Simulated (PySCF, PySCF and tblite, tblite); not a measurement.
**C₅H₇BrO: telling isomers apart by computed NMR**

Aim: see whether computed shieldings tell isomers of C₅H₇BrO apart.

Programs: PySCF 2.14.0 with density-fitted response routines of our own, and tblite 0.8.0. All values are computed, except where a source is named. Atoms count from 0 throughout.

## Step 1: The starting structure

14 atoms, charge 0, multiplicity 1; geometry from: MMFF94s geometry. This is the first candidate.

Bonds of the start (Å): C0–C1 1.49, C0–H7 1.10, C0–H8 1.10, C0–H9 1.10, C1–C3 1.49, C1–O2 1.24, C3–C4 1.34, C3–H10 1.08, C4–Br6 1.89, C4–C5 1.50, C5–H11 1.10, C5–H12 1.09, C5–H13 1.10.

## Step 2: GFN2-xTB relaxation, isomer A, conformer 1

The job: settings as JSON, then the geometry in Å.

```
{"job": {"xc": "GFN2-xTB", "basis": "xTB", "kind": "relax"}, "charge": 0, "multiplicity": 1}
C     -2.387900     0.073100    -0.248300
C     -1.012700    -0.241100     0.228500
O     -0.758100    -1.295500     0.836600
C      0.036600     0.796100    -0.003500
C      1.358700     0.553700     0.001200
C      2.046600    -0.768000     0.144300
Br     2.548700     1.996300    -0.272500
H     -2.363800     0.831000    -1.038300
H     -2.990000     0.446800     0.588000
H     -2.856700    -0.831000    -0.652700
H     -0.346300     1.790300    -0.159100
H      2.396600    -0.899800     1.178300
H      1.404500    -1.611400    -0.102700
H      2.923100    -0.840800    -0.521900
```

On the command line:

```bash
$ OMP_NUM_THREADS=1 python ens_run.py task.json out
```

The driver reads the study from task.json and runs its stages one after another.

Log:

```text
step      E/eV     max force
  0    -609.22241    2.453
  1    -609.25424    2.405
  2    -609.29330    0.295
  3    -609.29924    0.237
  4    -609.30829    0.247
  5    -609.31049    0.185
  6    -609.31326    0.109
  7    -609.31429    0.088
  8    -609.31563    0.097
  9    -609.31747    0.142
 10    -609.31970    0.167
 11    -609.32184    0.128
 12    -609.32367    0.113
 13    -609.32529    0.109
 14    -609.32697    0.124
 15    -609.32874    0.133
 16    -609.33028    0.121
 17    -609.33139    0.083
 18    -609.33226    0.074
 19    -609.33318    0.092
 20    -609.33441    0.111
 21    -609.33602    0.126
 22    -609.33795    0.111
 23    -609.34002    0.106
 24    -609.34203    0.103
 25    -609.34391    0.092
 26    -609.34558    0.105
 27    -609.34701    0.083
 28    -609.34839    0.103
 29    -609.34995    0.108
 30    -609.35168    0.134
 31    -609.35339    0.131
 32    -609.35494    0.093
 33    -609.35618    0.117
 34    -609.35668    0.385
 35    -609.35852    0.150
 36    -609.35988    0.078
 37    -609.36135    0.086
 38    -609.36248    0.092
 39    -609.36370    0.102
 40    -609.36504    0.098
 41    -609.36677    0.095
 42    -609.36875    0.103
 43    -609.37050    0.090
 44    -609.37165    0.077
 45    -609.37226    0.109
 46    -609.37287    0.072
 47    -609.37337    0.056
 48    -609.37392    0.056
 49    -609.37419    0.053
 50    -609.37453    0.050
 51    -609.37482    0.043
 52    -609.37512    0.041
 53    -609.37542    0.052
 54    -609.37576    0.053
 55    -609.37613    0.044
 56    -609.37652    0.051
 57    -609.37690    0.056
 58    -609.37727    0.054
 59    -609.37762    0.053
 60    -609.37794    0.047
 61    -609.37822    0.039
 62    -609.37822    0.039
 63    -609.37831    0.024
 64    -609.37847    0.027
 65    -609.37851    0.022
 66    -609.37856    0.022
 67    -609.37859    0.017
 68    -609.37862    0.016
 69    -609.37864    0.014
 70    -609.37866    0.010
 71    -609.37868    0.011
 72    -609.37869    0.010
 73    -609.37870    0.008
 74    -609.37871    0.007
 75    -609.37872    0.008
 76    -609.37873    0.009
 77    -609.37874    0.009
 78    -609.37875    0.008
 79    -609.37876    0.008
 80    -609.37877    0.009
 81    -609.37877    0.009
 82    -609.37878    0.007
 83    -609.37879    0.006
 84    -609.37879    0.007
 85    -609.37880    0.008
 86    -609.37881    0.007
 87    -609.37882    0.007
 88    -609.37882    0.006
 89    -609.37883    0.007
 90    -609.37884    0.008
 91    -609.37885    0.008
 92    -609.37886    0.008
 93    -609.37886    0.008
 94    -609.37887    0.008
 95    -609.37888    0.010
 96    -609.37890    0.010
 97    -609.37891    0.009
 98    -609.37893    0.007
 99    -609.37893    0.007
100    -609.37894    0.008
101    -609.37895    0.008
102    -609.37896    0.007
103    -609.37896    0.007
104    -609.37897    0.008
105    -609.37898    0.008
106    -609.37899    0.007
107    -609.37900    0.006
108    -609.37900    0.004
109    -609.37900    0.004
```

Hardware: 1 thread of Intel Xeon 6975P-C, shared host.

Gain 0.157 eV; displacement 0.36 Å root mean square.

## Step 3: Shieldings, isomer A, conformer 1: KT2/pcSseg-1 in chloroform

The job: settings as JSON, then the geometry in Å.

```
{"job": {"xc": "KT2", "basis": "pcSseg-1", "solvent": "chloroform", "kind": "nmr", "pop": true}, "charge": 0, "multiplicity": 1}
C     -2.398244     0.121399    -0.210938
C     -0.987807    -0.386649    -0.045406
O     -0.736112    -1.562581     0.098725
C      0.018317     0.690361    -0.078611
C      1.336244     0.519512     0.052411
C      2.080952    -0.741648     0.252847
Br     2.454220     2.079516    -0.023649
H     -2.492657     0.641999    -1.162032
H     -2.630257     0.825521     0.585897
H     -3.098281    -0.708959    -0.179139
H     -0.377269     1.685951    -0.220973
H      2.652485    -0.696597     1.180514
H      1.387455    -1.578219     0.290293
H      2.790277    -0.890077    -0.562105
```

Log:

```text
coarse grid: 55720 points
cycle   1  E = -2857.9270901991  dE = -3.339e-01  |g| = 1.045e+00  |ddm| = 3.578e+00
cycle   2  E = -2855.1475917194  dE =  2.779e+00  |g| = 2.851e+00  |ddm| = 6.440e+00
cycle   3  E = -2857.8996800072  dE = -2.752e+00  |g| = 8.421e-01  |ddm| = 6.470e+00
cycle   4  E = -2858.0918367301  dE = -1.922e-01  |g| = 2.738e-01  |ddm| = 9.969e-01
cycle   5  E = -2858.0946720861  dE = -2.835e-03  |g| = 2.489e-01  |ddm| = 4.628e-01
cycle   6  E = -2858.1095120930  dE = -1.484e-02  |g| = 7.425e-02  |ddm| = 2.494e-01
cycle   7  E = -2858.1106104715  dE = -1.098e-03  |g| = 2.656e-02  |ddm| = 9.094e-02
cycle   8  E = -2858.1107711604  dE = -1.607e-04  |g| = 7.247e-03  |ddm| = 3.512e-02
cycle   9  E = -2858.1107807230  dE = -9.563e-06  |g| = 2.961e-03  |ddm| = 8.641e-03
final grid: 117928 points
cycle  10  E = -2858.1107232209  dE =  5.883e-06  |g| = 5.754e-03  |ddm| = 1.142e-02
cycle  11  E = -2858.1106905053  dE =  3.272e-05  |g| = 1.329e-02  |ddm| = 2.286e-02
cycle  12  E = -2858.1107304263  dE = -3.992e-05  |g| = 2.047e-03  |ddm| = 1.565e-02
cycle  13  E = -2858.1107314501  dE = -1.024e-06  |g| = 2.809e-04  |ddm| = 2.026e-03
cycle  14  E = -2858.1107314633  dE = -1.314e-08  |g| = 3.392e-05  |ddm| = 3.053e-04
cycle  15  E = -2858.1107314635  dE = -2.592e-10  |g| = 1.152e-05  |ddm| = 3.750e-05
converged SCF energy = -2858.1107314635

GIAO shielding tensors (ppm)
atom      isotropic    diamagn.    paramagn.     s11        s22        s33       span
  0 C      150.454     253.451    -102.997    127.725    134.994    188.643     60.918
  1 C       -0.330     248.322    -248.652    -77.238    -17.495     93.743    170.981
  2 O     -216.045     405.223    -621.268   -689.685   -296.629    338.179   1027.865
  3 C       59.269     259.469    -200.200    -25.328     82.557    120.579    145.907
  4 C       18.876     257.561    -238.686    -60.709     20.050     97.285    157.994
  5 C      154.813     248.972     -94.159    133.402    146.843    184.195     50.793
  6 Br    1777.541    3126.784   -1349.243   1248.737   1323.668   2760.219   1511.481
  7 H       29.008      29.343      -0.335     25.866     28.827     32.330      6.463
  8 H       29.008      29.364      -0.356     25.870     28.835     32.318      6.449
  9 H       29.788      28.611       1.177     26.808     27.978     34.578      7.770
 10 H       24.966      33.742      -8.776     20.764     21.405     32.728     11.963
 11 H       29.230      27.637       1.593     25.153     28.362     34.176      9.023
 12 H       26.790      31.029      -4.239     19.874     26.647     33.848     13.974
 13 H       29.221      27.636       1.585     25.167     28.321     34.175      9.008
```

Run time: 21 s. Hardware: 1 thread of Intel Xeon 6975P-C, shared host; peak memory 0.83 GiB.

In short: HOMO -6.01 eV, LUMO -2.65 eV; dipole 1.66 D.

The fields below are evaluated on a grid from the run's orbitals.

Frontier orbitals at KT2/pcSseg-1, with the share of their density that lies nearest to each atom:

| orbital | energy (eV) | lies on |
| --- | --- | --- |
| HOMO | -6.01 | O2 64 %; C0, C3 about 8 % each |
| LUMO | -2.65 | C4 29 %; C1 22 %; O2 18 % |

ELF in a plane through or near 10 of the atoms.

Ten even steps from '0' (0.00) to '9' (1.00):
```
0000000000000000000000000000
0000000012110000000000000000
0000001245542000000000000000
0000135678875000000000000000
0001367324884004300000000000
0003588354660189950000000000
0003688232630599950000000000
0001356668656599610221000000
0000000036528155202563100000
0000001269427579566224100000
0000014615842373168517520000
0000015614750145346699982000
0000002469980687740499983000
0000000179961883882069930000
0000000059820688884002100000
0000000001000234441000000000
0000000000000000000000000000
0000000000000000000000000000
0000000000000000000000000000
0000000000000000000000000000
```
The map spans 11.3 Å across and 9.8 Å up, centred on the molecule. Atoms in the plane (x, y in Å): C0 (2.4, -0.1), C1 (1.0, -0.5), O2 (0.6, -1.6), C3 (0.0, 0.7), C4 (-1.3, 0.6), C5 (-2.1, -0.6), Br6 (-2.3, 2.3), H9 (3.0, -1.0), H10 (0.5, 1.7), H12 (-1.5, -1.5).

log10 of the density (e/Å³) in the same plane.

Values, 10 rows by 14 columns:
```
-4.0 -4.0 -4.0 -3.4 -3.0 -3.2 -3.9 -4.0 -4.0 -4.0 -4.0 -4.0 -4.0 -4.0
-4.0 -3.8 -2.6 -1.7 -1.2 -1.5 -2.1 -3.3 -3.9 -4.0 -4.0 -4.0 -4.0 -4.0
-4.0 -2.8 -1.6 -0.3  0.5 -0.2 -1.3 -1.8 -2.1 -2.9 -3.6 -4.0 -4.0 -4.0
-4.0 -2.7 -1.4 -0.2  0.9 -0.2 -0.8 -0.1 -0.7 -1.8 -2.0 -2.5 -3.3 -4.0
-4.0 -3.3 -2.1 -1.2 -0.5  1.3  0.3  1.0 -0.6 -0.7 -0.3 -1.4 -2.4 -3.8
-4.0 -3.2 -2.0 -0.6  0.4  0.0 -0.5  0.0  0.6  0.2  0.4 -0.8 -2.0 -3.5
-4.0 -3.3 -2.2 -0.9  0.0  0.1 -0.9  0.4  0.4 -0.7 -0.2 -0.8 -2.0 -3.6
-4.0 -4.0 -3.1 -2.3 -1.4 -1.1 -1.2  0.0 -0.2 -1.2 -2.0 -2.3 -3.1 -4.0
-4.0 -4.0 -4.0 -3.8 -3.2 -3.1 -2.7 -2.0 -2.1 -2.7 -3.8 -4.0 -4.0 -4.0
-4.0 -4.0 -4.0 -4.0 -4.0 -4.0 -4.0 -4.0 -4.0 -4.0 -4.0 -4.0 -4.0 -4.0
```
The map spans 11.3 Å across and 9.8 Å up, centred on the molecule. Atoms in the plane (x, y in Å): C0 (2.4, -0.1), C1 (1.0, -0.5), O2 (0.6, -1.6), C3 (0.0, 0.7), C4 (-1.3, 0.6), C5 (-2.1, -0.6), Br6 (-2.3, 2.3), H9 (3.0, -1.0), H10 (0.5, 1.7), H12 (-1.5, -1.5).

On the surface of density 0.002 e/bohr³ the electrostatic potential runs from -1.65 V near O2 to 1.16 V near H10.

## Step 4: Single-point energy, isomer A, conformer 1: PBE0/def2-SVP in chloroform

Changed since step 3:

```diff
@@ -1,2 +1,2 @@
-{"job": {"xc": "KT2", "basis": "pcSseg-1", "solvent": "chloroform", "kind": "nmr", "pop": true}, "charge": 0, "multiplicity": 1}
+{"job": {"xc": "PBE0", "basis": "def2-SVP", "solvent": "chloroform", "kind": "sp"}, "charge": 0, "multiplicity": 1}
 C     -2.398244     0.121399    -0.210938
```

Log:

```text
coarse grid: 55720 points
cycle   1  E = -2842.8610566865  dE = -1.690e-01  |g| = 7.885e-01  |ddm| = 4.045e+00
cycle   2  E = -2842.5109179570  dE =  3.501e-01  |g| = 1.516e+00  |ddm| = 2.891e+00
cycle   3  E = -2842.9880006830  dE = -4.771e-01  |g| = 1.429e-01  |ddm| = 2.211e+00
cycle   4  E = -2842.9924495760  dE = -4.449e-03  |g| = 5.291e-02  |ddm| = 1.835e-01
cycle   5  E = -2842.9930928342  dE = -6.433e-04  |g| = 1.542e-02  |ddm| = 6.160e-02
cycle   6  E = -2842.9931474881  dE = -5.465e-05  |g| = 5.560e-03  |ddm| = 2.040e-02
cycle   7  E = -2842.9931545684  dE = -7.080e-06  |g| = 1.756e-03  |ddm| = 6.795e-03
final grid: 117928 points
cycle   8  E = -2842.9931361581  dE =  1.021e-06  |g| = 2.739e-03  |ddm| = 5.766e-03
cycle   9  E = -2842.9931323209  dE =  3.837e-06  |g| = 4.860e-03  |ddm| = 7.772e-03
cycle  10  E = -2842.9931378651  dE = -5.544e-06  |g| = 3.595e-04  |ddm| = 5.152e-03
cycle  11  E = -2842.9931378855  dE = -2.044e-08  |g| = 5.903e-05  |ddm| = 3.754e-04
cycle  12  E = -2842.9931378862  dE = -6.544e-10  |g| = 1.535e-05  |ddm| = 6.884e-05
converged SCF energy = -2842.9931378862
```

It took 7.4 s on 1 thread of Intel Xeon 6975P-C, shared host; peak memory 0.69 GiB.

In short: HOMO -7.31 eV, LUMO -1.65 eV; dipole 1.72 D.

## Step 5: Couplings, isomer A, conformer 1: B3LYP/6-31G*+pcJ-1

Changed since step 4:

```diff
@@ -1,2 +1,2 @@
-{"job": {"xc": "PBE0", "basis": "def2-SVP", "solvent": "chloroform", "kind": "sp"}, "charge": 0, "multiplicity": 1}
+{"job": {"xc": "B3LYP", "basis": {"default": "6-31G*", "H": "pcJ-1"}, "nuclei": ["H", "F", "P", "Si", "B"], "kind": "j"}, "charge": 0, "multiplicity": 1}
 C     -2.398244     0.121399    -0.210938
```

Log:

```text
coarse grid: 55720 points
cycle   1  E = -2843.6741647029  dE = -1.193e-01  |g| = 8.713e-01  |ddm| = 3.477e+00
cycle   2  E = -2842.9594504537  dE =  7.147e-01  |g| = 1.981e+00  |ddm| = 2.906e+00
cycle   3  E = -2843.8230123264  dE = -8.636e-01  |g| = 2.227e-01  |ddm| = 2.435e+00
cycle   4  E = -2843.8343512357  dE = -1.134e-02  |g| = 9.888e-02  |ddm| = 3.229e-01
cycle   5  E = -2843.8365878540  dE = -2.237e-03  |g| = 2.673e-02  |ddm| = 1.041e-01
cycle   6  E = -2843.8367524779  dE = -1.646e-04  |g| = 1.322e-02  |ddm| = 4.246e-02
cycle   7  E = -2843.8367914677  dE = -3.899e-05  |g| = 3.748e-03  |ddm| = 1.283e-02
cycle   8  E = -2843.8367941300  dE = -2.662e-06  |g| = 1.639e-03  |ddm| = 4.841e-03
final grid: 117928 points
cycle   9  E = -2843.8367562369  dE =  1.661e-06  |g| = 3.061e-03  |ddm| = 5.490e-03
cycle  10  E = -2843.8367488025  dE =  7.434e-06  |g| = 6.294e-03  |ddm| = 9.166e-03
cycle  11  E = -2843.8367585323  dE = -9.730e-06  |g| = 4.427e-04  |ddm| = 6.069e-03
cycle  12  E = -2843.8367585757  dE = -4.346e-08  |g| = 6.284e-05  |ddm| = 5.203e-04
cycle  13  E = -2843.8367585765  dE = -7.985e-10  |g| = 1.561e-05  |ddm| = 6.161e-05
converged SCF energy = -2843.8367585765

Indirect spin-spin couplings (Hz)
  i      j    bonds     total        FC       PSO       DSO        SD
  7 H    8 H    2    -19.348   -19.054     2.213    -2.508         -
  7 H    9 H    2    -13.596   -13.129     2.198    -2.665         -
  7 H   10 H    4      0.918     0.247    -0.745     1.417         -
  7 H   11 H    6      0.172     0.475     0.672    -0.976         -
  7 H   12 H    6     -0.197     0.026     0.505    -0.729         -
  8 H    9 H    2    -13.578   -13.110     2.198    -2.666         -
  8 H   10 H    4      0.900     0.232    -0.735     1.403         -
  8 H   12 H    6     -0.193     0.027     0.496    -0.716         -
  8 H   13 H    6      0.194     0.497     0.672    -0.975         -
  9 H   10 H    4      1.391     1.689     1.137    -1.435         -
  9 H   11 H    6     -0.326    -0.084     0.618    -0.861         -
  9 H   12 H    6     -0.176     0.002     0.460    -0.638         -
  9 H   13 H    6     -0.328    -0.085     0.618    -0.860         -
 10 H   11 H    4     -2.886    -2.346     1.036    -1.577         -
 10 H   12 H    4     -0.259     0.266     1.036    -1.561         -
 10 H   13 H    4     -2.970    -2.432     1.034    -1.572         -
 11 H   12 H    2    -14.574   -14.487     1.971    -2.058         -
 11 H   13 H    2    -22.131   -22.300     2.089    -1.920         -
 12 H   13 H    2    -14.685   -14.601     1.967    -2.052         -
```

Wall time 21 s (1 thread of Intel Xeon 6975P-C, shared host); peak memory 1 GiB.

In short: HOMO -6.91 eV, LUMO -1.75 eV; dipole 1.31 D.

[end of part 1 of 4]
